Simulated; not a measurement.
# RaSe (zincblende): from the first guess to the electronic structure

Aim: bring RaSe (zincblende) to zero pressure, then compute its bands, density of states and charges. The start comes from a prototype table, not from a measured structure.

Method: DFT LDA, scalar-relativistic, plane waves, PAW.

2 further runs of the same task are left out: 2 that didn't finish.

## Step 1: The system as given

The structure is cubic, space group F-43m (No. 216). The conventional cell has a = 8.037 Å, b = 8.037 Å, c = 8.037 Å, α = 90.00°, β = 90.00°, γ = 90.00°. Ra (site symmetry -43m) has 4 Se at 3.48 Å as nearest neighbours. Se (site symmetry -43m) has 4 Ra at 3.48 Å as nearest neighbours.

As a file:

```cif
data_structure
_symmetry_space_group_name_H-M 'P 1'
_symmetry_Int_Tables_number 1
_cell_length_a 5.6833
_cell_length_b 5.6833
_cell_length_c 5.6833
_cell_angle_alpha 60.000
_cell_angle_beta 60.000
_cell_angle_gamma 60.000
_cell_volume 129.81
loop_
_atom_site_label
_atom_site_type_symbol
_atom_site_fract_x
_atom_site_fract_y
_atom_site_fract_z
_atom_site_occupancy
Ra1 Ra 0.00000 0.00000 0.00000 1
Se1 Se 0.25000 0.25000 0.25000 1
```

## Step 2: The first run (LDA, 4×4×4 mesh)

Contents of input.yaml:

```yaml
crystal:
  lattice:
    - [0.0, 4.0187242142, 4.0187242142]
    - [4.0187242142, 0.0, 4.0187242142]
    - [4.0187242142, 4.0187242142, 0.0]
  atoms:
    - { symbol: Ra, position: [0.0, 0.0, 0.0] }
    - { symbol: Se, position: [0.25, 0.25, 0.25] }
basis:
  ecutwfc: 600
  ecutrho_ratio: 5
kpoints:
  mp_grid: { grid: [4, 4, 4] }
hamiltonian:
  xc: lda
scf:
  occupations: { method: gaussian, width: 0.05 }
output:
  forces: true
  stress: true
  eigenvalues: true
```

Launch:

```console
$ dft run input.yaml --threads 4 --pin off --max-ram 4096MiB --backend cpu --events-out ev --progress --plain --runs-dir out
```

What it wrote (excerpt; [...] marks lines left out):

```text
Warning: RAYON_NUM_THREADS=4 ignored (pool sized by the plan → 4); use --threads N
[...]
Pseudopotentials: kind: paw
Pseudopotential: Ra, paw, valence charge 20, recommended cutoff 540 eV (normal), Ra.paw
Pseudopotential: Se, paw, valence charge 16, recommended cutoff 420 eV (normal), Se.paw
Functional definition: SPW92
[...]
Crystal: 2 atoms, lattice volume = 129.806 Å³
Basis set: ecut = 600 eV, 4285 PW (Γ)
Bands: 22, of which v1, the nominal top of the filled ones, is band 18 counted from 1 (17 counted from 0)
Symmetry: 24 space group operations
Space group: F-43m (ITA 216), of the structure as read, at distance tolerance 5.1e-5 Å
k-points: 8 of 64 (time reversal used)
[...]
SCF iter   1: F=—  HF=-20396.167803 eV  |F-HF|=—  |Δ(HF+E_count)|=         —  Δρ=5.01e-2  dr2=7.17e0  ethr=3.10e-3  ⟨swp⟩=9.5  Hψ=1091  notcnv=0
[...]
SCF iter   8: F=-20393.512961 eV  HF=-20393.512961 eV  |F-HF|=4.86e-9  |Δ(HF+E_count)|=   5.21e-8  Δρ=1.42e-6  dr2=6.46e-9  ethr=2.78e-10  ⟨swp⟩=7.8  Hψ=972  notcnv=0
[...]
SCF converged after 8 iterations
Free energy (F): -20393.512961 eV
[...]
E sigma→0 (E₀):  -20393.512961 eV
Fermi energy:    3.325249 eV
[...]
--- Forces (eV/Å), atoms counted from 1 ---
  atom   1  Ra     0.00000000    -0.00000000     0.00000000
  atom   2  Se    -0.00000000     0.00000000    -0.00000000
[...]
--- Stress (GPa, compression-positive) ---
       -3.967951       0.000000      -0.000000
       -0.000000      -3.967951       0.000000
       -0.000000       0.000000      -3.967951
  P = ⅓ Tr σ = -3.9680 GPa (-39.680 kbar)
--- Band table (eV; the first three rows and the last of 8) ---
  k-point 0: bands = ["-60.4977", "-60.4977", "-60.4938", "-60.4938", "-60.4938", "-42.7258", "-42.7258", "-42.7258", "-42.7247", "-42.7247", "-26.5627", "-8.1260", "-8.1260", "-8.1260", "-7.6332", "2.2082", "2.2082", "2.2082", "4.0754", "7.1282", "7.1282", "8.3438"]
[...]
```

Wall time 2.7 s (4 threads of Arm Neoverse N1, shared host); peak memory 0.65 GiB.

This gives: volume 64.903 Å³/atom, pressure -3.97 GPa, gap on the mesh 1.50 eV.

## Step 3: Next volume: 63.186 Å³/atom (LDA, 4×4×4 mesh)

Edit input.yaml of step 2 so:

```diff
@@ -2,5 +2,5 @@
   lattice:
-    - [0.0, 4.0187242142, 4.0187242142]
-    - [4.0187242142, 0.0, 4.0187242142]
-    - [4.0187242142, 4.0187242142, 0.0]
+    - [0.0, 3.9829712998, 3.9829712998]
+    - [3.9829712998, 0.0, 3.9829712998]
+    - [3.9829712998, 3.9829712998, 0.0]
   atoms:
```

Launch:

```console
$ dft run input.yaml --threads 4 --pin off --max-ram 4096MiB --backend cpu --events-out ev --progress --plain --runs-dir out
```

What it wrote:

```text
Warning: RAYON_NUM_THREADS=4 ignored (pool sized by the plan → 4); use --threads N
Engine: dft, aarch64-unknown-linux-gnu
[... 4 set-up lines as earlier in the session ...]
  exchange = slater_x
  correlation = pw_c
Crystal: 2 atoms, lattice volume = 126.372 Å³
Basis set: ecut = 600 eV, 4279 PW (Γ)
Bands: 22, of which v1, the nominal top of the filled ones, is band 18 counted from 1 (17 counted from 0)
[... 1 set-up line as earlier in the session ...]
Space group: F-43m (ITA 216), of the structure as read, at distance tolerance 5.0e-5 Å
k-points: 8 of 64 (time reversal used)
Non-local potential: Ra, projectors of the file, l = 0: 3, l = 1: 3, l = 2: 3, l = 3: 3
Non-local potential: Se, projectors of the file, l = 0: 2, l = 1: 2, l = 2: 3, l = 3: 1
PAW form: soft (Blöchl's): semilocal exchange-correlation on the pseudo side does not see the compensation charge
PAW frozen core: Ra, regenerated for the run's functional, and the local potential with it (the file was generated under x = pbe(κ = 0.804, μ = 0.2195149727645171), c = pbe(β = 0.06672455060314922))
PAW frozen core: Se, regenerated for the run's functional, and the local potential with it (the file was generated under x = pbe(κ = 0.804, μ = 0.2195149727645171), c = pbe(β = 0.06672455060314922))
PAW one-centre angular grid: Ra, 590 points (default); XC on 64 Gauss nodes
PAW one-centre angular grid: Se, 590 points (default); XC on 64 Gauss nodes
Initial density: superposition of atomic densities (chi_scale 0.1, normalization cell, long waves kept (reshape's long-wave potential 0.00 eV rms))
Initial wavefunctions: pseudopotential atomic-orbital guess
Functional: x = slater, c = lda
SCF iter   1: F=—  HF=-20396.238106 eV  |F-HF|=—  |Δ(HF+E_count)|=         —  Δρ=5.05e-2  dr2=7.02e0  ethr=3.10e-3  ⟨swp⟩=9.0  Hψ=1068  notcnv=0
preconditioner: auto → none  [insulator: Δε(μ)=0.620 eV  Ē_g=5.669 eV  σ=0.050 eV  W_gap=1.00  n_scr=14 (ndim 8)  ℏωp=9.3 eV  f_vac=0.175  D(μ)=0.00/eV (n_scr^D=0)  ε∞_Penn≈3.7]
SCF iter   2: F=—  HF=-20394.194681 eV  |F-HF|=—  |Δ(HF+E_count)|=    2.04e0  Δρ=2.73e-2  dr2=1.70e0  ethr=3.10e-3  ⟨swp⟩=5.0  Hψ=549  notcnv=0
SCF iter   3: F=—  HF=-20393.648584 eV  |F-HF|=—  |Δ(HF+E_count)|=   5.46e-1  Δρ=1.02e-2  dr2=1.17e-1  ethr=3.10e-3  ⟨swp⟩=3.0  Hψ=268  notcnv=0
SCF iter   4: F=—  HF=-20393.597670 eV  |F-HF|=—  |Δ(HF+E_count)|=   5.09e-2  Δρ=1.78e-3  dr2=3.93e-3  ethr=3.25e-4  ⟨swp⟩=4.0  Hψ=331  notcnv=0
SCF iter   5: F=—  HF=-20393.596145 eV  |F-HF|=—  |Δ(HF+E_count)|=   1.53e-3  Δρ=3.32e-4  dr2=1.12e-4  ethr=1.09e-5  ⟨swp⟩=2.0  Hψ=319  notcnv=0
SCF iter   6: F=—  HF=-20393.596195 eV  |F-HF|=—  |Δ(HF+E_count)|=   5.01e-5  Δρ=9.54e-5  dr2=6.29e-6  ethr=3.10e-7  ⟨swp⟩=2.8  Hψ=250  notcnv=0
SCF iter   7: F=—  HF=-20393.596161 eV  |F-HF|=—  |Δ(HF+E_count)|=   3.44e-5  Δρ=9.79e-6  dr2=1.46e-7  ethr=1.75e-8  ⟨swp⟩=2.0  Hψ=280  notcnv=0
SCF iter   8: F=-20393.596161 eV  HF=-20393.596161 eV  |F-HF|=3.27e-9  |Δ(HF+E_count)|=   3.46e-8  Δρ=1.14e-6  dr2=4.33e-9  ethr=2.78e-10  ⟨swp⟩=7.4  Hψ=916  notcnv=0
SCF 1 converged in 8 iterations: F = -20393.596161 eV  dr2 = 4.33e-9
SCF converged after 8 iterations
Free energy (F): -20393.596161 eV
Harris-Foulkes:  -20393.596161 eV  (|F-HF|=3.27e-9)
Internal energy: -20393.596161 eV  (E = F + TS)
E sigma→0 (E₀):  -20393.596161 eV
Fermi energy:    3.517446 eV
--- Per-component energies (eV) ---
  E_band       = -1128.131502
  E_kinetic    = 441.280989
  E_local      = -6937.914029  (includes V_loc(G=0)·N_el)
  E_nonlocal   = -97.438041
  E_hartree    = 2985.276288
  E_xc         = -695.526205
  E_vxc        = -293.578503  (∫ρ·V_xc dr)
  E_paw        = -12909.519757  (= ΣΔE_a)
  E_vpaw       = -211.031592  (= ΣTr[D̂ρ^β])
  E_aug_tail   = 0.000219  (compensation charges beyond the density's cutoff)
  E_ewald      = -3182.287226
  E_core_change = 2.531601  (= ΣΔE_core)
  E_smearing   = -0.000000  (= −TS)
  E_closure    = -0.000000  (closes the sum)
  Σ components = -20393.596161   (vs F -20393.596161, Δ=0.00e0)
--- Forces (eV/Å), atoms counted from 1 ---
  atom   1  Ra     0.00000000    -0.00000000    -0.00000000
  atom   2  Se    -0.00000000     0.00000000     0.00000000
  max |Σ_I F_I| component: 1.57e-16 eV/Å
--- Stress (GPa, compression-positive) ---
       -3.789771       0.000000      -0.000000
        0.000000      -3.789771       0.000000
        0.000000       0.000000      -3.789771
  P = ⅓ Tr σ = -3.7898 GPa (-37.898 kbar)
--- Band table (eV; the first three rows and the last of 8) ---
  k-point 0: bands = ["-60.2245", "-60.2245", "-60.2205", "-60.2205", "-60.2205", "-42.5450", "-42.5450", "-42.5450", "-42.5439", "-42.5439", "-26.2966", "-7.8698", "-7.8698", "-7.8698", "-7.4816", "2.3565", "2.3565", "2.3565", "4.2826", "7.3556", "7.3556", "8.6000"]
  k-point 1: bands = ["-60.2245", "-60.2245", "-60.2205", "-60.2205", "-60.2205", "-42.5450", "-42.5450", "-42.5450", "-42.5439", "-42.5439", "-26.2957", "-8.1801", "-7.8788", "-7.8788", "-7.1539", "2.1298", "2.4399", "2.4399", "5.3291", "7.1217", "7.1217", "7.9850"]
  k-point 2: bands = ["-60.2245", "-60.2245", "-60.2205", "-60.2205", "-60.2205", "-42.5450", "-42.5450", "-42.5450", "-42.5439", "-42.5439", "-26.2949", "-8.3554", "-7.8877", "-7.8877", "-6.9638", "2.1125", "2.5169", "2.5169", "6.3567", "6.7632", "7.3582", "7.3582"]
  k-point 7: bands = ["-60.2245", "-60.2245", "-60.2205", "-60.2205", "-60.2205", "-42.5450", "-42.5450", "-42.5450", "-42.5439", "-42.5439", "-26.2944", "-8.4143", "-7.9345", "-7.9141", "-6.8301", "2.1089", "2.4136", "2.7493", "5.8017", "6.6325", "7.8949", "8.1949"]
```

Wall time 2.6 s (4 threads of Arm Neoverse N1, shared host); peak memory 0.64 GiB.

This gives: volume 63.186 Å³/atom, pressure -3.79 GPa, mesh gap 1.53 eV.

## Step 4: Next volume: 60.027 Å³/atom (LDA, 4×4×4 mesh)

Edit input.yaml of step 3 so:

```diff
@@ -2,5 +2,5 @@
   lattice:
-    - [0.0, 3.9829712998, 3.9829712998]
-    - [3.9829712998, 0.0, 3.9829712998]
-    - [3.9829712998, 3.9829712998, 0.0]
+    - [0.0, 3.9154502676, 3.9154502676]
+    - [3.9154502676, 0.0, 3.9154502676]
+    - [3.9154502676, 3.9154502676, 0.0]
   atoms:
```

Launch:

```console
$ dft run input.yaml --threads 4 --pin off --max-ram 4096MiB --backend cpu --events-out ev --progress --plain --runs-dir out
```

What it wrote (excerpt; [...] marks lines left out):

```text
Warning: RAYON_NUM_THREADS=4 ignored (pool sized by the plan → 4); use --threads N
[...]
[... 4 set-up lines as earlier in the session ...]
[...]
Crystal: 2 atoms, lattice volume = 120.054 Å³
Basis set: ecut = 600 eV, 4015 PW (Γ)
Bands: 22, of which v1, the nominal top of the filled ones, is band 18 counted from 1 (17 counted from 0)
[... 1 set-up line as earlier in the session ...]
Space group: F-43m (ITA 216), of the structure as read, at distance tolerance 4.9e-5 Å
k-points: 8 of 64 (time reversal used)
[...]
SCF iter   1: F=—  HF=-20396.353369 eV  |F-HF|=—  |Δ(HF+E_count)|=         —  Δρ=5.13e-2  dr2=6.76e0  ethr=3.10e-3  ⟨swp⟩=9.1  Hψ=1081  notcnv=0
[...]
SCF iter   7: F=-20393.737458 eV  HF=-20393.737459 eV  |F-HF|=5.55e-8  |Δ(HF+E_count)|=   7.41e-6  Δρ=8.08e-6  dr2=7.71e-8  ethr=2.78e-10  ⟨swp⟩=6.1  Hψ=1123  notcnv=0
[...]
SCF converged after 7 iterations
Free energy (F): -20393.737458 eV
[...]
E sigma→0 (E₀):  -20393.737458 eV
Fermi energy:    3.902030 eV
[...]
--- Forces (eV/Å), atoms counted from 1 ---
  atom   1  Ra     0.00000000    -0.00000000    -0.00000000
  atom   2  Se    -0.00000000     0.00000000    -0.00000000
[...]
--- Stress (GPa, compression-positive) ---
       -3.348728      -0.000000       0.000000
        0.000000      -3.348728       0.000000
        0.000000       0.000000      -3.348728
  P = ⅓ Tr σ = -3.3487 GPa (-33.487 kbar)
--- Band table (eV; the first three rows and the last of 8) ---
  k-point 0: bands = ["-59.6874", "-59.6874", "-59.6834", "-59.6834", "-59.6834", "-42.1845", "-42.1845", "-42.1845", "-42.1832", "-42.1832", "-25.7747", "-7.3681", "-7.3681", "-7.3681", "-7.1795", "2.6530", "2.6530", "2.6530", "4.6941", "7.8032", "7.8032", "9.0992"]
[...]
```

Wall time 2.6 s (4 threads of Arm Neoverse N1, shared host); peak memory 0.62 GiB.

This gives: volume 60.027 Å³/atom, pressure -3.35 GPa, mesh gap 1.59 eV.

## Step 5: Stepping to 57.025 Å³/atom (LDA, 4×4×4 mesh)

Edit input.yaml of step 4 so:

```diff
@@ -2,5 +2,5 @@
   lattice:
-    - [0.0, 3.9154502676, 3.9154502676]
-    - [3.9154502676, 0.0, 3.9154502676]
-    - [3.9154502676, 3.9154502676, 0.0]
+    - [0.0, 3.8490738808, 3.8490738808]
+    - [3.8490738808, 0.0, 3.8490738808]
+    - [3.8490738808, 3.8490738808, 0.0]
   atoms:
```

Launch:

```console
$ dft run input.yaml --threads 4 --pin off --max-ram 4096MiB --backend cpu --events-out ev --progress --plain --runs-dir out
```

What it wrote (excerpt; [...] marks lines left out):

```text
Warning: RAYON_NUM_THREADS=4 ignored (pool sized by the plan → 4); use --threads N
[...]
[... 4 set-up lines as earlier in the session ...]
[...]
Crystal: 2 atoms, lattice volume = 114.051 Å³
Basis set: ecut = 600 eV, 3839 PW (Γ)
Bands: 22, of which v1, the nominal top of the filled ones, is band 18 counted from 1 (17 counted from 0)
[... 1 set-up line as earlier in the session ...]
Space group: F-43m (ITA 216), of the structure as read, at distance tolerance 4.8e-5 Å
k-points: 8 of 64 (time reversal used)
[...]
SCF iter   1: F=—  HF=-20396.439661 eV  |F-HF|=—  |Δ(HF+E_count)|=         —  Δρ=5.22e-2  dr2=6.52e0  ethr=3.10e-3  ⟨swp⟩=9.1  Hψ=1070  notcnv=0
[...]
SCF iter   7: F=-20393.852412 eV  HF=-20393.852412 eV  |F-HF|=2.30e-8  |Δ(HF+E_count)|=   6.01e-6  Δρ=7.15e-6  dr2=4.41e-8  ethr=2.78e-10  ⟨swp⟩=6.2  Hψ=1129  notcnv=0
[...]
SCF converged after 7 iterations
Free energy (F): -20393.852412 eV
[...]
E sigma→0 (E₀):  -20393.852412 eV
Fermi energy:    4.309605 eV
[...]
--- Forces (eV/Å), atoms counted from 1 ---
  atom   1  Ra     0.00000000    -0.00000000    -0.00000000
  atom   2  Se    -0.00000000     0.00000000     0.00000000
[...]
--- Stress (GPa, compression-positive) ---
       -2.754909       0.000000       0.000000
       -0.000000      -2.754909       0.000000
       -0.000000       0.000000      -2.754909
  P = ⅓ Tr σ = -2.7549 GPa (-27.549 kbar)
--- Band table (eV; the first three rows and the last of 8) ---
  k-point 0: bands = ["-59.1310", "-59.1310", "-59.1271", "-59.1271", "-59.1271", "-41.8052", "-41.8052", "-41.8052", "-41.8037", "-41.8037", "-25.2357", "-6.8616", "-6.8507", "-6.8507", "-6.8507", "2.9665", "2.9665", "2.9665", "5.1263", "8.2680", "8.2680", "9.6113"]
[...]
```

Run time: 2.5 s. Hardware: 4 threads of Arm Neoverse N1, shared host; peak memory 0.6 GiB.

Result: volume 57.025 Å³/atom, pressure -2.75 GPa, mesh gap 1.64 eV.

## Step 6: Next volume: 54.174 Å³/atom (LDA, 4×4×4 mesh)

Edit input.yaml of step 5 so:

```diff
@@ -2,5 +2,5 @@
   lattice:
-    - [0.0, 3.8490738808, 3.8490738808]
-    - [3.8490738808, 0.0, 3.8490738808]
-    - [3.8490738808, 3.8490738808, 0.0]
+    - [0.0, 3.7838227349, 3.7838227349]
+    - [3.7838227349, 0.0, 3.7838227349]
+    - [3.7838227349, 3.7838227349, 0.0]
   atoms:
```

Launch:

```console
$ dft run input.yaml --threads 4 --pin off --max-ram 4096MiB --backend cpu --events-out ev --progress --plain --runs-dir out
```

What it wrote (excerpt; [...] marks lines left out):

```text
Warning: RAYON_NUM_THREADS=4 ignored (pool sized by the plan → 4); use --threads N
[...]
[... 4 set-up lines as earlier in the session ...]
[...]
Crystal: 2 atoms, lattice volume = 108.348 Å³
Basis set: ecut = 600 eV, 3695 PW (Γ)
Bands: 22, of which v1, the nominal top of the filled ones, is band 18 counted from 1 (17 counted from 0)
[... 2 set-up lines as earlier in the session ...]
k-points: 8 of 64 (time reversal used)
[...]
SCF iter   1: F=—  HF=-20396.493306 eV  |F-HF|=—  |Δ(HF+E_count)|=         —  Δρ=5.30e-2  dr2=6.28e0  ethr=3.10e-3  ⟨swp⟩=9.8  Hψ=1100  notcnv=0
[...]
SCF iter   7: F=-20393.937382 eV  HF=-20393.937382 eV  |F-HF|=1.15e-8  |Δ(HF+E_count)|=   5.01e-6  Δρ=6.37e-6  dr2=2.94e-8  ethr=2.78e-10  ⟨swp⟩=6.6  Hψ=1133  notcnv=0
[...]
SCF converged after 7 iterations
Free energy (F): -20393.937382 eV
[...]
E sigma→0 (E₀):  -20393.937382 eV
Fermi energy:    4.741548 eV
[...]
--- Forces (eV/Å), atoms counted from 1 ---
  atom   1  Ra     0.00000000    -0.00000000     0.00000000
  atom   2  Se    -0.00000000     0.00000000     0.00000000
[...]
--- Stress (GPa, compression-positive) ---
       -1.980446      -0.000000      -0.000000
       -0.000000      -1.980446       0.000000
       -0.000000       0.000000      -1.980446
  P = ⅓ Tr σ = -1.9804 GPa (-19.804 kbar)
--- Band table (eV; the first three rows and the last of 8) ---
  k-point 0: bands = ["-58.5545", "-58.5545", "-58.5507", "-58.5507", "-58.5507", "-41.4057", "-41.4057", "-41.4057", "-41.4039", "-41.4039", "-24.6793", "-6.5265", "-6.3174", "-6.3174", "-6.3174", "3.2981", "3.2981", "3.2981", "5.5801", "8.7510", "8.7510", "10.1369"]
[...]
```

Wall time 2.4 s (4 threads of Arm Neoverse N1, shared host); peak memory 0.59 GiB.

Result: volume 54.174 Å³/atom, pressure -1.98 GPa, gap on the mesh 1.68 eV.

## Step 7: Next volume: 51.465 Å³/atom (LDA, 4×4×4 mesh)

Edit input.yaml of step 6 so:

```diff
@@ -2,5 +2,5 @@
   lattice:
-    - [0.0, 3.7838227349, 3.7838227349]
-    - [3.7838227349, 0.0, 3.7838227349]
-    - [3.7838227349, 3.7838227349, 0.0]
+    - [0.0, 3.7196777543, 3.7196777543]
+    - [3.7196777543, 0.0, 3.7196777543]
+    - [3.7196777543, 3.7196777543, 0.0]
   atoms:
```

Launch:

```console
$ dft run input.yaml --threads 4 --pin off --max-ram 4096MiB --backend cpu --events-out ev --progress --plain --runs-dir out
```

What it wrote (excerpt; [...] marks lines left out):

```text
Warning: RAYON_NUM_THREADS=4 ignored (pool sized by the plan → 4); use --threads N
[...]
[... 4 set-up lines as earlier in the session ...]
[...]
Crystal: 2 atoms, lattice volume = 102.931 Å³
Basis set: ecut = 600 eV, 3479 PW (Γ)
Bands: 22, of which v1, the nominal top of the filled ones, is band 18 counted from 1 (17 counted from 0)
[... 1 set-up line as earlier in the session ...]
Space group: F-43m (ITA 216), of the structure as read, at distance tolerance 4.7e-5 Å
k-points: 8 of 64 (time reversal used)
[...]
SCF iter   1: F=—  HF=-20396.510006 eV  |F-HF|=—  |Δ(HF+E_count)|=         —  Δρ=5.39e-2  dr2=6.05e0  ethr=3.10e-3  ⟨swp⟩=9.0  Hψ=1051  notcnv=0
[...]
SCF iter   7: F=-20393.988458 eV  HF=-20393.988458 eV  |F-HF|=3.21e-9  |Δ(HF+E_count)|=   4.16e-6  Δρ=5.32e-6  dr2=1.97e-8  ethr=2.78e-10  ⟨swp⟩=6.5  Hψ=1126  notcnv=0
[...]
SCF converged after 7 iterations
Free energy (F): -20393.988458 eV
[...]
E sigma→0 (E₀):  -20393.988458 eV
Fermi energy:    5.199046 eV
[...]
--- Forces (eV/Å), atoms counted from 1 ---
  atom   1  Ra     0.00000000    -0.00000000     0.00000000
  atom   2  Se    -0.00000000     0.00000000     0.00000000
[...]
--- Stress (GPa, compression-positive) ---
       -0.993781      -0.000000      -0.000000
        0.000000      -0.993781       0.000000
       -0.000000       0.000000      -0.993781
  P = ⅓ Tr σ = -0.9938 GPa (-9.938 kbar)
--- Band table (eV; the first three rows and the last of 8) ---
  k-point 0: bands = ["-57.9575", "-57.9575", "-57.9538", "-57.9538", "-57.9538", "-40.9857", "-40.9857", "-40.9857", "-40.9835", "-40.9835", "-24.1054", "-6.1730", "-5.7677", "-5.7677", "-5.7677", "3.6487", "3.6487", "3.6487", "6.0563", "9.2531", "9.2531", "10.6772"]
[...]
```

Wall time 2.3 s (4 threads of Arm Neoverse N1, shared host); peak memory 0.58 GiB.

Read off: volume 51.465 Å³/atom, pressure -0.99 GPa, mesh gap 1.72 eV.

## Step 8: Volume 49.353 Å³/atom (LDA, 4×4×4 mesh)

Edit input.yaml of step 7 so:

```diff
@@ -2,5 +2,5 @@
   lattice:
-    - [0.0, 3.7196777543, 3.7196777543]
-    - [3.7196777543, 0.0, 3.7196777543]
-    - [3.7196777543, 3.7196777543, 0.0]
+    - [0.0, 3.6680633871, 3.6680633871]
+    - [3.6680633871, 0.0, 3.6680633871]
+    - [3.6680633871, 3.6680633871, 0.0]
   atoms:
```

Launch:

```console
$ dft run input.yaml --threads 4 --pin off --max-ram 4096MiB --backend cpu --events-out ev --progress --plain --runs-dir out
```

What it wrote (excerpt; [...] marks lines left out):

```text
Warning: RAYON_NUM_THREADS=4 ignored (pool sized by the plan → 4); use --threads N
[...]
[... 4 set-up lines as earlier in the session ...]
[...]
Crystal: 2 atoms, lattice volume = 98.705 Å³
Basis set: ecut = 600 eV, 3287 PW (Γ)
Bands: 22, of which v1, the nominal top of the filled ones, is band 18 counted from 1 (17 counted from 0)
[... 1 set-up line as earlier in the session ...]
Space group: F-43m (ITA 216), of the structure as read, at distance tolerance 4.6e-5 Å
k-points: 8 of 64 (time reversal used)
[...]
SCF iter   1: F=—  HF=-20396.493285 eV  |F-HF|=—  |Δ(HF+E_count)|=         —  Δρ=5.47e-2  dr2=5.88e0  ethr=3.10e-3  ⟨swp⟩=9.1  Hψ=1065  notcnv=0
[...]
SCF iter   7: F=-20394.002111 eV  HF=-20394.002111 eV  |F-HF|=2.54e-9  |Δ(HF+E_count)|=   2.92e-6  Δρ=5.15e-6  dr2=2.49e-8  ethr=2.78e-10  ⟨swp⟩=6.1  Hψ=1085  notcnv=0
[...]
SCF converged after 7 iterations
Free energy (F): -20394.002111 eV
[...]
E sigma→0 (E₀):  -20394.002111 eV
Fermi energy:    5.592799 eV
[...]
--- Forces (eV/Å), atoms counted from 1 ---
  atom   1  Ra     0.00000000    -0.00000000     0.00000000
  atom   2  Se    -0.00000000     0.00000000     0.00000000
[...]
--- Stress (GPa, compression-positive) ---
       -0.005140      -0.000000       0.000000
        0.000000      -0.005140       0.000000
       -0.000000       0.000000      -0.005140
  P = ⅓ Tr σ = -0.0051 GPa (-0.051 kbar)
--- Band table (eV; the first three rows and the last of 8) ---
  k-point 0: bands = ["-57.4541", "-57.4541", "-57.4505", "-57.4505", "-57.4505", "-40.6264", "-40.6264", "-40.6264", "-40.6240", "-40.6240", "-23.6231", "-5.8696", "-5.3061", "-5.3061", "-5.3061", "3.9500", "3.9500", "3.9500", "6.4626", "9.6784", "9.6784", "11.1305"]
[...]
```

Run time: 2.2 s. Hardware: 4 threads of Arm Neoverse N1, shared host; peak memory 0.56 GiB.

This gives: volume 49.353 Å³/atom, pressure -0.01 GPa, mesh gap 1.74 eV.

[end of part 1 of 2]
